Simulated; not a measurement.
# HfNb3F: what a guessed cell relaxes into

Aim: relax a trial structure of HfNb3F and see where it ends.

Method: DFT PBE, scalar-relativistic, plane waves, PAW.

1 further run of the same task is left out (set aside as unsound or not needed).

## (1) The system as given

Symmetry: Cmmm, No. 65, orthorhombic system. The conventional cell has a = 5.975 Å, b = 7.053 Å, c = 7.774 Å, α = 90.00°, β = 90.00°, γ = 90.00°. Around Hf (site symmetry mmm) lie 2 Nb at 1.24 Å. Nb (site symmetry 2mm) has 1 Hf at 1.24 Å as nearest neighbours. Around Nb (site symmetry mmm) lie 2 Nb at 1.74 Å. F (site symmetry mmm) is surrounded by 6 Nb at 3.89 to 4.26 Å.

Coordinates:

```xyz
5
Lattice="2.9876 -3.5267 0.0000 2.9876 3.5267 0.0000 0.0000 0.0000 7.7740" Properties=species:S:1:pos:R:3 pbc="T T T"
Hf    0.0000    0.0000    3.8870
Nb    4.7325    0.0000    3.8870
Nb    1.2427    0.0000    3.8870
Nb    2.9876    0.0000    3.8870
F     2.9876    0.0000    0.0000
```

Recipe of the guess: random cell by space group and Wyckoff sites (Cmmm, No. 65). The dimensions are guesses.

## (2) The guess as it stands, on a coarse mesh

File input.yaml:

```yaml
crystal:
  lattice:
    - [2.98761782, -3.52666951, 0.0]
    - [2.98761782, 3.52666951, 0.0]
    - [0.0, 0.0, 7.77402579]
  atoms:
    - { symbol: Hf, position: [0.0, 0.0, 0.5] }
    - { symbol: Nb, position: [0.79202572, 0.79202572, 0.5] }
    - { symbol: Nb, position: [0.20797428, 0.20797428, 0.5] }
    - { symbol: Nb, position: [0.5, 0.5, 0.5] }
    - { symbol: F, position: [0.5, 0.5, 0.0] }
basis:
  ecutwfc: 420
kpoints:
  mp_grid: { grid: [4, 4, 2] }
hamiltonian:
  xc: pbe
scf:
  occupations: { method: gaussian, width: 0.1 }
  lower_state_search: "off"
output:
  forces: true
  stress: true
  eigenvalues: true
```

Run with:

```sh
> dft run input.yaml --threads 1 --pin off --max-ram 2560MiB --backend cpu --events-out ev --progress --plain --runs-dir out
```

Standard output, shortened:

```text
[...]
SCF converged after 31 iterations
Free energy (F): -29990.047685 eV
[...]
E sigma→0 (E₀):  -29990.033312 eV
Entropy (-TS):   -0.028747 eV (-5.749 meV/atom)
Fermi energy:    5.047403 eV
[...]
--- Forces (eV/Å), atoms counted from 1 ---
  atom   1  Hf     0.00000000     0.00000000     0.00000000
  atom   2  Nb  -358.55465382     0.00000000     0.00000000
  atom   3  Nb   358.55465382     0.00000000     0.00000000
  atom   4  Nb     0.00000000     0.00000000     0.00000000
  atom   5  F     -0.00000000     0.00000000     0.00000000
[...]
--- Stress (GPa, compression-positive) ---
     1125.379542       0.000000       0.000000
        0.000000       0.271359       0.000000
        0.000000       0.000000      -5.631649
  P = ⅓ Tr σ = 373.3398 GPa (3733.398 kbar)
--- Band table (eV; the first three rows and the last of 14) ---
[...]
```

It took 35 s on 1 thread of Intel Xeon Platinum 8259CL at 2.50GHz (Skylake/Cascade Lake), shared host; peak memory 0.51 GiB.

The probe gives pressure 373.3 GPa, largest force 358.55 eV/Å, gap on this mesh none (metal). A cheap, loose relaxation comes first.

## (3) Rough relaxation on the coarse mesh

input.yaml: that of step 2 with these lines changed.

```diff
@@ -24 +24,6 @@
   eigenvalues: true
+relax:
+  adjacent_minimum: "off"
+  f_tol: 0.04
+  max_steps: 70
+  cell: { stress_tol: 0.4 }
```

Run with:

```sh
> dft run input.yaml --threads 1 --pin off --max-ram 2560MiB --backend cpu --events-out ev --progress --plain --runs-dir out
```

Standard output:

```text
Warning: RAYON_NUM_THREADS=1 ignored (pool sized by the plan → 1); use --threads N
Engine: dft, x86_64-unknown-linux-gnu
Pseudopotentials: kind: paw
Pseudopotential: Hf, paw, valence charge 26, recommended cutoff 420 eV (normal), Hf.paw
Pseudopotential: Nb, paw, valence charge 13, recommended cutoff 420 eV (normal), Nb.paw
Pseudopotential: F, paw, valence charge 7, recommended cutoff 420 eV (normal), F.paw
Functional definition: PBE
  parameter kappa = 0.804
  parameter beta = 0.06672455060314922
  exchange = pbe_x(kappa = kappa, mu = beta*pi^2/3)
  correlation = pbe_c(beta = beta)
Crystal: 5 atoms, lattice volume = 163.820 Å³
Basis set: ecut = 420 eV, 3207 PW (Γ), exchange–correlation on 64×64×108 points (8 copies of the dense FFT grid, shifted against one another)
Bands: 44, of which v1, the nominal top of the filled ones, is band 36 counted from 1 (35 counted from 0)
Symmetry: 8 space group operations
Space group: Cmmm (ITA 65), of the structure as read, at distance tolerance 5.5e-5 Å
k-points: 14 of 32
Non-local potential: Hf, projectors of the file, l = 0: 3, l = 1: 2, l = 2: 2, l = 3: 3
Non-local potential: Nb, projectors of the file, l = 0: 3, l = 1: 2, l = 2: 2, l = 3: 1
Non-local potential: F, projectors of the file, l = 0: 2, l = 1: 2, l = 2: 1
PAW form: soft (Blöchl's): semilocal exchange-correlation on the pseudo side does not see the compensation charge
PAW one-centre angular grid: Hf, 590 points (default); XC on 64 Gauss nodes
PAW one-centre angular grid: Nb, 590 points (default); XC on 64 Gauss nodes
PAW one-centre angular grid: F, 110 points (default); XC on 64 Gauss nodes
Initial density: superposition of atomic densities (neutral atoms: chi_scale 0, normalization atom), corrected by the library's trained network
Initial wavefunctions: pseudopotential atomic-orbital guess
Functional: x = pbe(κ = 0.804, μ = 0.2195149727645171), c = pbe(β = 0.06672455060314922)
SCF iter   1: F=—  HF=-35771.367773 eV  |F-HF|=—  |Δ(HF+E_count)|=         —  Δρ=2.87e0  dr2=1.02e4  ethr=1.77e-3  ⟨swp⟩=35.9  Hψ=10652  notcnv=0  defer=36
preconditioner: auto → LDOS  [insulator: Δε(μ)=0.237 eV  Ē_g=14.637 eV  σ=0.100 eV  W_gap=0.91  n_scr=36 (ndim 8)  ℏωp=13.0 eV  f_vac=0.467  D(μ)=1.28/eV (n_scr^D=2)  ε∞_Penn≈1.8  β→1.0]
SCF iter   2: F=—  HF=-35824.678253 eV  |F-HF|=—  |Δ(HF+E_count)|=    5.33e1  Δρ=2.33e0  dr2=2.90e4  ethr=1.77e-3  ⟨swp⟩=45.6  Hψ=30610  notcnv=46  defer=110  recentre
SCF iter   3: F=—  HF=-31538.341630 eV  |F-HF|=—  |Δ(HF+E_count)|=    4.29e3  Δρ=1.45e0  dr2=5.23e3  ethr=1.77e-3  ⟨swp⟩=22.7  Hψ=14031  notcnv=0  defer=44
SCF iter   4: F=—  HF=-30301.580125 eV  |F-HF|=—  |Δ(HF+E_count)|=    1.24e3  Δρ=6.59e-1  dr2=6.99e2  ethr=1.77e-3  ⟨swp⟩=16.9  Hψ=7509  notcnv=0  defer=34
SCF iter   5: F=—  HF=-30231.293338 eV  |F-HF|=—  |Δ(HF+E_count)|=    7.03e1  Δρ=5.37e-1  dr2=1.11e3  ethr=1.77e-3  ⟨swp⟩=15.6  Hψ=5655  notcnv=0  defer=43
SCF iter   6: F=—  HF=-30040.387355 eV  |F-HF|=—  |Δ(HF+E_count)|=    1.91e2  Δρ=3.11e-1  dr2=1.28e2  ethr=1.77e-3  ⟨swp⟩=7.4  Hψ=3321  notcnv=0  defer=32
SCF iter   7: F=—  HF=-29991.404677 eV  |F-HF|=—  |Δ(HF+E_count)|=    4.90e1  Δρ=8.42e-2  dr2=1.40e1  ethr=1.77e-3  ⟨swp⟩=8.9  Hψ=2457  notcnv=0  defer=31
SCF iter   8: F=—  HF=-29992.785586 eV  |F-HF|=—  |Δ(HF+E_count)|=    1.38e0  Δρ=1.51e-1  dr2=4.37e1  ethr=1.77e-3  ⟨swp⟩=8.1  Hψ=2034  notcnv=0  defer=28  recentre
SCF iter   9: F=—  HF=-29992.510963 eV  |F-HF|=—  |Δ(HF+E_count)|=   2.75e-1  Δρ=5.64e-2  dr2=9.42e0  ethr=1.77e-3  ⟨swp⟩=6.6  Hψ=1597  notcnv=0  defer=25
SCF iter  10: F=—  HF=-29993.236740 eV  |F-HF|=—  |Δ(HF+E_count)|=   7.26e-1  Δρ=5.90e-2  dr2=9.40e0  ethr=1.77e-3  ⟨swp⟩=4.6  Hψ=1234  notcnv=0  defer=25
SCF iter  11: F=—  HF=-29992.151799 eV  |F-HF|=—  |Δ(HF+E_count)|=    1.08e0  Δρ=4.68e-2  dr2=6.31e0  ethr=1.77e-3  ⟨swp⟩=4.0  Hψ=1189  notcnv=0  defer=26
SCF iter  12: F=—  HF=-29991.430026 eV  |F-HF|=—  |Δ(HF+E_count)|=   7.22e-1  Δρ=3.85e-2  dr2=4.59e0  ethr=1.77e-3  ⟨swp⟩=3.9  Hψ=967  notcnv=0  defer=25
SCF iter  13: F=—  HF=-29990.573313 eV  |F-HF|=—  |Δ(HF+E_count)|=   8.57e-1  Δρ=3.00e-2  dr2=2.49e0  ethr=1.77e-3  ⟨swp⟩=5.0  Hψ=1044  notcnv=0  defer=25
SCF iter  14: F=—  HF=-29990.755600 eV  |F-HF|=—  |Δ(HF+E_count)|=   1.82e-1  Δρ=9.37e-2  dr2=2.85e1  ethr=1.77e-3  ⟨swp⟩=5.0  Hψ=1241  notcnv=0  defer=25  recentre
SCF iter  15: F=—  HF=-29990.066888 eV  |F-HF|=—  |Δ(HF+E_count)|=   6.89e-1  Δρ=1.31e-2  dr2=9.27e-2  ethr=1.77e-3  ⟨swp⟩=3.3  Hψ=865  notcnv=0  defer=25
SCF iter  16: F=—  HF=-29990.162069 eV  |F-HF|=—  |Δ(HF+E_count)|=   9.52e-2  Δρ=1.62e-2  dr2=8.80e-1  ethr=1.29e-4  ⟨swp⟩=3.3  Hψ=1077  notcnv=0  defer=25
SCF iter  17: F=—  HF=-29990.069968 eV  |F-HF|=—  |Δ(HF+E_count)|=   9.21e-2  Δρ=1.61e-2  dr2=7.30e-1  ethr=1.29e-4  ⟨swp⟩=3.6  Hψ=1006  notcnv=0  defer=25
SCF iter  18: F=—  HF=-29990.057322 eV  |F-HF|=—  |Δ(HF+E_count)|=   1.26e-2  Δρ=7.34e-3  dr2=7.99e-2  ethr=1.29e-4  ⟨swp⟩=1.7  Hψ=714  notcnv=0  defer=25
SCF iter  19: F=—  HF=-29990.062431 eV  |F-HF|=—  |Δ(HF+E_count)|=   5.11e-3  Δρ=7.82e-3  dr2=1.49e-1  ethr=1.11e-4  ⟨swp⟩=1.1  Hψ=622  notcnv=0  defer=25
SCF iter  20: F=—  HF=-29990.063350 eV  |F-HF|=—  |Δ(HF+E_count)|=   9.19e-4  Δρ=7.91e-3  dr2=1.76e-1  ethr=1.11e-4  ⟨swp⟩=1.0  Hψ=591  notcnv=0  defer=25
SCF iter  21: F=—  HF=-29990.058237 eV  |F-HF|=—  |Δ(HF+E_count)|=   5.11e-3  Δρ=6.91e-3  dr2=1.31e-1  ethr=1.11e-4  ⟨swp⟩=1.1  Hψ=592  notcnv=0  defer=25
SCF iter  22: F=—  HF=-29990.055417 eV  |F-HF|=—  |Δ(HF+E_count)|=   2.82e-3  Δρ=6.29e-3  dr2=1.16e-1  ethr=1.11e-4  ⟨swp⟩=1.2  Hψ=594  notcnv=0  defer=25
SCF iter  23: F=—  HF=-29990.058091 eV  |F-HF|=—  |Δ(HF+E_count)|=   2.67e-3  Δρ=7.01e-3  dr2=1.55e-1  ethr=1.11e-4  ⟨swp⟩=1.2  Hψ=595  notcnv=0  defer=25
SCF iter  24: F=—  HF=-29990.050841 eV  |F-HF|=—  |Δ(HF+E_count)|=   7.25e-3  Δρ=4.57e-3  dr2=6.65e-2  ethr=1.11e-4  ⟨swp⟩=1.1  Hψ=612  notcnv=0  defer=25
SCF iter  25: F=—  HF=-29990.047668 eV  |F-HF|=—  |Δ(HF+E_count)|=   3.17e-3  Δρ=4.51e-4  dr2=1.05e-4  ethr=9.23e-5  ⟨swp⟩=1.1  Hψ=680  notcnv=0  defer=25
SCF iter  26: F=—  HF=-29990.047654 eV  |F-HF|=—  |Δ(HF+E_count)|=   1.42e-5  Δρ=1.46e-4  dr2=3.27e-5  ethr=1.46e-7  ⟨swp⟩=3.4  Hψ=903  notcnv=0  defer=25
SCF iter  27: F=—  HF=-29990.047686 eV  |F-HF|=—  |Δ(HF+E_count)|=   3.20e-5  Δρ=7.49e-5  dr2=1.16e-5  ethr=4.54e-8  ⟨swp⟩=2.0  Hψ=784  notcnv=0  defer=25
SCF iter  28: F=—  HF=-29990.047686 eV  |F-HF|=—  |Δ(HF+E_count)|=   3.17e-7  Δρ=3.88e-5  dr2=3.91e-6  ethr=1.61e-8  ⟨swp⟩=1.5  Hψ=618  notcnv=0  defer=25
SCF iter  29: F=—  HF=-29990.047685 eV  |F-HF|=—  |Δ(HF+E_count)|=   1.17e-7  Δρ=1.18e-5  dr2=3.59e-7  ethr=5.42e-9  ⟨swp⟩=1.6  Hψ=616  notcnv=0  defer=25
SCF iter  30: F=-29990.047685 eV  HF=-29990.047685 eV  |F-HF|=7.69e-9  |Δ(HF+E_count)|=   8.56e-9  Δρ=2.24e-6  dr2=9.79e-9  ethr=1.39e-10  ⟨swp⟩=19.4  Hψ=4468  notcnv=0
SCF 1 converged in 30 iterations: F = -29990.047685 eV  dr2 = 9.79e-9
relax step   1: F+E_penalty+E_count = -29990.04768542 eV  Δ(F+E_penalty+E_count) = +0.000e0 eV  max|allowed force component| = 3.586e2 eV/Å  Δτ_max = 0.0000 Å  P = +373.340 GPa  Ω = 163.820 Å³  (30 SCF iters, dr2 threshold 1.00e-7 eV, accepted)
[... from here on, the SCF cycles and remarks between the steps are left out, and one step in 2 is shown ...]
relax step   2: F+E_penalty+E_count = -30083.22984617 eV  Δ(F+E_penalty+E_count) = -9.318e1 eV  max|allowed force component| = 6.729e1 eV/Å  Δτ_max = 0.1910 Å  P = +214.064 GPa  Ω = 167.483 Å³  energy of the carried Pulay correction = -3.318e-2 eV  (18 SCF iters, dr2 threshold 5.00e-7 eV, accepted)
relax step   4: F+E_penalty+E_count = -30131.24349639 eV  Δ(F+E_penalty+E_count) = -1.958e1 eV  max|allowed force component| = 1.655e1 eV/Å  Δτ_max = 0.0252 Å  P = +95.720 GPa  Ω = 183.323 Å³  energy of the carried Pulay correction = -1.686e-1 eV  (16 SCF iters, dr2 threshold 5.00e-7 eV, accepted)
relax step   6: F+E_penalty+E_count = -30152.48942199 eV  Δ(F+E_penalty+E_count) = -8.558e0 eV  max|allowed force component| = 2.012e0 eV/Å  Δτ_max = 0.0120 Å  P = +44.696 GPa  Ω = 197.845 Å³  energy of the carried Pulay correction = -2.824e-1 eV  (15 SCF iters, dr2 threshold 5.00e-7 eV, accepted)
relax step   8: F+E_penalty+E_count = -30163.17870491 eV  Δ(F+E_penalty+E_count) = -4.448e0 eV  max|allowed force component| = 1.215e0 eV/Å  Δτ_max = 0.0041 Å  P = +20.299 GPa  Ω = 207.890 Å³  energy of the carried Pulay correction = -3.560e-1 eV  (11 SCF iters, dr2 threshold 5.00e-7 eV, accepted)
relax step  10: F+E_penalty+E_count = -30168.24314620 eV  Δ(F+E_penalty+E_count) = -2.109e0 eV  max|allowed force component| = 4.950e-1 eV/Å  Δτ_max = 0.0102 Å  P = +5.803 GPa  Ω = 212.344 Å³  energy of the carried Pulay correction = -3.874e-1 eV  (9 SCF iters, dr2 threshold 5.00e-7 eV, accepted)
relax step  12: F+E_penalty+E_count = -30170.46841883 eV  Δ(F+E_penalty+E_count) = -6.891e-1 eV  max|allowed force component| = 1.104e-1 eV/Å  Δτ_max = 0.0041 Å  P = -1.087 GPa  Ω = 187.125 Å³  energy of the carried Pulay correction = -1.993e-1 eV  (11 SCF iters, dr2 threshold 5.00e-7 eV, accepted)
relax step  14: F+E_penalty+E_count = -30171.40421645 eV  Δ(F+E_penalty+E_count) = -4.797e-1 eV  max|allowed force component| = 2.470e-2 eV/Å  Δτ_max = 0.0019 Å  P = -2.670 GPa  Ω = 167.675 Å³  energy of the carried Pulay correction = -3.490e-2 eV  (9 SCF iters, dr2 threshold 5.00e-7 eV, accepted)
relax step  16: F+E_penalty+E_count = -30172.46953100 eV  Δ(F+E_penalty+E_count) = -5.528e-1 eV  max|allowed force component| = 1.921e-1 eV/Å  Δτ_max = 0.0006 Å  P = -3.196 GPa  Ω = 147.261 Å³  energy of the carried Pulay correction = +1.597e-1 eV  (9 SCF iters, dr2 threshold 5.00e-7 eV, accepted)
relax step  18: F+E_penalty+E_count = -30173.81683038 eV  Δ(F+E_penalty+E_count) = -7.266e-1 eV  max|allowed force component| = 4.176e-1 eV/Å  Δτ_max = 0.0006 Å  P = -4.019 GPa  Ω = 127.076 Å³  energy of the carried Pulay correction = +3.792e-1 eV  (8 SCF iters, dr2 threshold 5.00e-7 eV, accepted)
relax step  20: F+E_penalty+E_count = -30175.13127944 eV  Δ(F+E_penalty+E_count) = -5.443e-1 eV  max|allowed force component| = 7.987e-1 eV/Å  Δτ_max = 0.0075 Å  P = -0.188 GPa  Ω = 108.017 Å³  energy of the carried Pulay correction = +6.163e-1 eV  (10 SCF iters, dr2 threshold 5.00e-7 eV, accepted)
relax step  22: F+E_penalty+E_count = -30175.18061482 eV  Δ(F+E_penalty+E_count) = -3.196e-3 eV  max|allowed force component| = 6.563e-2 eV/Å  Δτ_max = 0.0088 Å  P = +0.136 GPa  Ω = 106.837 Å³  energy of the carried Pulay correction = +6.321e-1 eV  (7 SCF iters, dr2 threshold 5.00e-7 eV, accepted)
relax step  24: F+E_penalty+E_count = -30177.71616155 eV  Δ(F+E_penalty+E_count) = -2.535e0 eV  max|allowed force component| = 4.701e-1 eV/Å  Δτ_max = 0.0000 Å  P = +14.712 GPa  Ω = 106.796 Å³  stress off target by 4.56e1 GPa  SCF on the basis re-selected at this cell (its energy is not comparable with the rows above)  (10 SCF iters)
relax step  26: F+E_penalty+E_count = -30179.21996551 eV  Δ(F+E_penalty+E_count) = -6.603e-1 eV  max|allowed force component| = 1.136e-1 eV/Å  Δτ_max = 0.0028 Å  P = +8.030 GPa  Ω = 109.397 Å³  energy of the carried Pulay correction = -3.117e-3 eV  (8 SCF iters, dr2 threshold 5.00e-7 eV, accepted)
relax step  28: F+E_penalty+E_count = -30179.85306549 eV  Δ(F+E_penalty+E_count) = -2.044e-1 eV  max|allowed force component| = 9.759e-3 eV/Å  Δτ_max = 0.0126 Å  P = +1.339 GPa  Ω = 113.112 Å³  energy of the carried Pulay correction = -7.178e-3 eV  (8 SCF iters, dr2 threshold 5.00e-7 eV, accepted)
relax step  30: F+E_penalty+E_count = -30179.89711668 eV  Δ(F+E_penalty+E_count) = -3.189e-3 eV  max|allowed force component| = 3.725e-2 eV/Å  Δτ_max = 0.0036 Å  P = +0.045 GPa  Ω = 113.800 Å³  energy of the carried Pulay correction = -8.074e-3 eV  (7 SCF iters, dr2 threshold 5.00e-7 eV, accepted)
relax step  32: F+E_penalty+E_count = -30179.95722515 eV  Δ(F+E_penalty+E_count) = -7.025e-3 eV  max|allowed force component| = 3.791e-2 eV/Å  Δτ_max = 0.0024 Å  P = +0.081 GPa  Ω = 114.421 Å³  energy of the carried Pulay correction = -4.939e-4 eV  (7 SCF iters, dr2 threshold 5.00e-7 eV, accepted)
relax step  34: F+E_penalty+E_count = -30179.97963172 eV  Δ(F+E_penalty+E_count) = -1.453e-2 eV  max|allowed force component| = 4.340e-2 eV/Å  Δτ_max = 0.0396 Å  P = -0.293 GPa  Ω = 114.575 Å³  energy of the carried Pulay correction = -5.615e-4 eV  (8 SCF iters, dr2 threshold 5.00e-7 eV, accepted)
relax step  36: F+E_penalty+E_count = -30179.98400770 eV  Δ(F+E_penalty+E_count) = -4.376e-3 eV  max|allowed force component| = 2.786e-2 eV/Å  Δτ_max = 0.0090 Å  P = -0.121 GPa  Ω = 114.334 Å³  energy of the carried Pulay correction = -3.766e-4 eV  (9 SCF iters, accepted)
relax step  38: F+E_penalty+E_count = -30179.98667121 eV  Δ(F+E_penalty+E_count) = -8.013e-4 eV  max|allowed force component| = 5.046e-3 eV/Å  Δτ_max = 0.0029 Å  P = +0.078 GPa  Ω = 114.124 Å³  energy of the carried Pulay correction = +1.664e-4 eV  (6 SCF iters, dr2 threshold 4.25e-7 eV, accepted)
relax step  39: F+E_penalty+E_count = -30179.98651090 eV  Δ(F+E_penalty+E_count) = +1.603e-4 eV  max|allowed force component| = 5.366e-3 eV/Å  Δτ_max = 0.0000 Å  P = +0.078 GPa  Ω = 114.124 Å³  stress off target by 1.49e-1 GPa  SCF on the basis re-selected at this cell (its energy is not comparable with the rows above)  (6 SCF iters)
[... 1 line left out ...]
SCF converged after 6 iterations
Free energy (F): -30179.986511 eV
Harris-Foulkes:  -30179.986511 eV  (|F-HF|=4.58e-10)
Internal energy: -30179.953338 eV  (E = F + TS)
E sigma→0 (E₀):  -30179.969925 eV
Entropy (-TS):   -0.033173 eV (-6.635 meV/atom)
Fermi energy:    12.114194 eV
--- Per-component energies (eV) ---
  E_band       = -619.202035
  E_kinetic    = 1812.369888
  E_local      = -10637.928065  (includes V_loc(G=0)·N_el)
  E_nonlocal   = -804.110611
  E_hartree    = 4489.548003
  E_xc         = -900.077508
  E_vxc        = -998.781916  (∫ρ·V_xc dr)
  E_paw        = -16350.683129  (= ΣΔE_a)
  E_vpaw       = 1030.151274  (= ΣTr[D̂ρ^β])
  E_aug_tail   = 0.002079  (compensation charges beyond the density's cutoff)
  E_ewald      = -7789.073995
  E_smearing   = -0.033173  (= −TS)
  E_closure    = 0.000000  (closes the sum)
  Σ components = -30179.986511   (vs F -30179.986511, Δ=0.00e0)
--- Forces (eV/Å), atoms counted from 1 ---
  atom   1  Hf     0.00000000     0.00000000     0.00000000
  atom   2  Nb    -0.00536587     0.00000000     0.00000000
  atom   3  Nb     0.00536587     0.00000000     0.00000000
  atom   4  Nb     0.00000000     0.00000000     0.00000000
  atom   5  F      0.00000000     0.00000000     0.00000000
  max |Σ_I F_I| component: 8.67e-19 eV/Å
--- Stress (GPa, compression-positive) ---
        0.149365       0.000000       0.000000
        0.000000       0.073838       0.000000
        0.000000       0.000000       0.011278
  P = ⅓ Tr σ = 0.0782 GPa (0.782 kbar)
--- Band table (eV; the first three rows and the last of 14) ---
[... 4 lines left out ...]
--- Relaxed structure (35 steps of the walk, 34 accepted, 4 SCFs on fresh bases) ---
  F+E_penalty+E_count = -30179.98651090 eV   max|allowed force component| = 5.366e-3 eV/Å   (the final SCF, on the basis selected at the relaxed cell)
  cell:  # Å, volume = 114.1245 Å³
    - [5.412157819347325, -2.689677333985675, 0.0]
    - [5.412157819347325, 2.689677333985675, 0.0]
    - [0.0, 0.0, 3.9199290910210554]
  atoms:
    - { symbol: Hf, position: [2.5039999895803178e-19, 2.5039999895803178e-19, 0.5] }
    - { symbol: Nb, position: [0.7448785164973072, 0.7448785164973072, 0.5] }
    - { symbol: Nb, position: [0.2551214835026925, 0.2551214835026925, 0.5] }
    - { symbol: Nb, position: [0.5, 0.5, 0.5] }
    - { symbol: F, position: [0.5, 0.5, 0.0] }
```

Wall time 4.8 min (1 thread of Intel Xeon Platinum 8259CL at 2.50GHz (Skylake/Cascade Lake), shared host); peak memory 0.57 GiB.

The steps of the relaxation:

| step | energy from step 1 (eV/cell) | largest force component (eV/Å) | pressure (GPa) | volume (Å³) |
| --- | --- | --- | --- | --- |
| 1 | 0.0000 | 358.5546 | 373.34 | 163.82 |
| 2 | -93.1822 | 67.2876 | 214.06 | 167.48 |
| 3 | -121.6196 | 40.3386 | 144.61 | 175.50 |
| 4 | -141.1958 | 16.5547 | 95.72 | 183.32 |
| 5 | -153.8834 | 6.1837 | 64.90 | 190.89 |
| 6 | -162.4417 | 2.0123 | 44.70 | 197.84 |
| 7 | -168.6827 | 1.5293 | 30.79 | 204.00 |
| 8 | -173.1310 | 1.2154 | 20.30 | 207.89 |
| 9 | -176.0867 | 1.1711 | 12.78 | 211.67 |
| 10 | -178.1955 | 0.4950 | 5.80 | 212.34 |
| 11 | -179.7317 | 0.0985 | 0.60 | 201.44 |
| 12 | -180.4207 | 0.1104 | -1.09 | 187.12 |
| 13 | -180.8768 | 0.0604 | -2.18 | 177.65 |
| 14 | -181.3565 | 0.0247 | -2.67 | 167.67 |
| 15 | -181.8690 | 0.1193 | -2.96 | 157.51 |
| 16 | -182.4218 | 0.1921 | -3.20 | 147.26 |
| 17 | -183.0425 | 0.3058 | -2.97 | 136.44 |
| 18 | -183.7691 | 0.4176 | -4.02 | 127.08 |
| 19 | -184.5393 | 0.6053 | -3.65 | 117.63 |
| 20 | -185.0836 | 0.7987 | -0.19 | 108.02 |
| 21 | -185.1297 | 0.5049 | 1.08 | 105.76 |
| 22 | -185.1329 | 0.0656 | 0.14 | 106.84 |
| 23 | -185.1339 | 0.0061 | -0.16 | 106.80 |
| 24 | -187.6685 | 0.4701 | 14.71 | 106.80 |
| 25 | -188.5120 | 0.0906 | 11.57 | 107.31 |
| 26 | -189.1723 | 0.1136 | 8.03 | 109.40 |
| 27 | -189.6010 | 0.1542 | 5.03 | 110.36 |
| 28 | -189.8054 | 0.0098 | 1.34 | 113.11 |
| 29 | -189.8462 | 0.0681 | -0.05 | 113.99 |
| 30 | -189.8494 | 0.0373 | 0.04 | 113.80 |
| 31 | -189.9025 | 0.0288 | 0.64 | 113.80 |
| 32 | -189.9095 | 0.0379 | 0.08 | 114.42 |
| 33 | -189.9174 | 0.0827 | 0.16 | 114.34 |
| 34 | -189.9319 | 0.0434 | -0.29 | 114.58 |
| 35 | -189.9275 | 0.0011 | -0.15 | 114.54 |
| 36 | -189.9363 | 0.0279 | -0.12 | 114.33 |
| 37 | -189.9382 | 0.0280 | -0.10 | 114.33 |
| 38 | -189.9390 | 0.0050 | 0.08 | 114.12 |
| 39 | -189.9388 | 0.0054 | 0.08 | 114.12 |

Step 1 is the start. Steps 24, 31, 37, 39 each repeat the geometry before them on a plane-wave basis chosen anew, so the energy can jump there without any move. Step 35 was tried and not accepted.

Lengths and angles in the start's conventional setting:

|  | before | after | change |
| --- | --- | --- | --- |
| a (Å) | 5.975 | 10.824 | +81.2 % |
| b (Å) | 7.053 | 5.379 | -23.7 % |
| c (Å) | 7.774 | 3.920 | -49.6 % |
| volume (Å³/atom) | 32.76 | 22.82 | -30.3 % |
| shortest distance (Å) | 1.243 | 1.960 | +57.7 % |
| space group (0.01 Å) | Cmmm | Cmmm | same |

The run keeps the 8 symmetry operations of the start, so it could not have lowered the symmetry.

(Continued in part 2 of 3.)
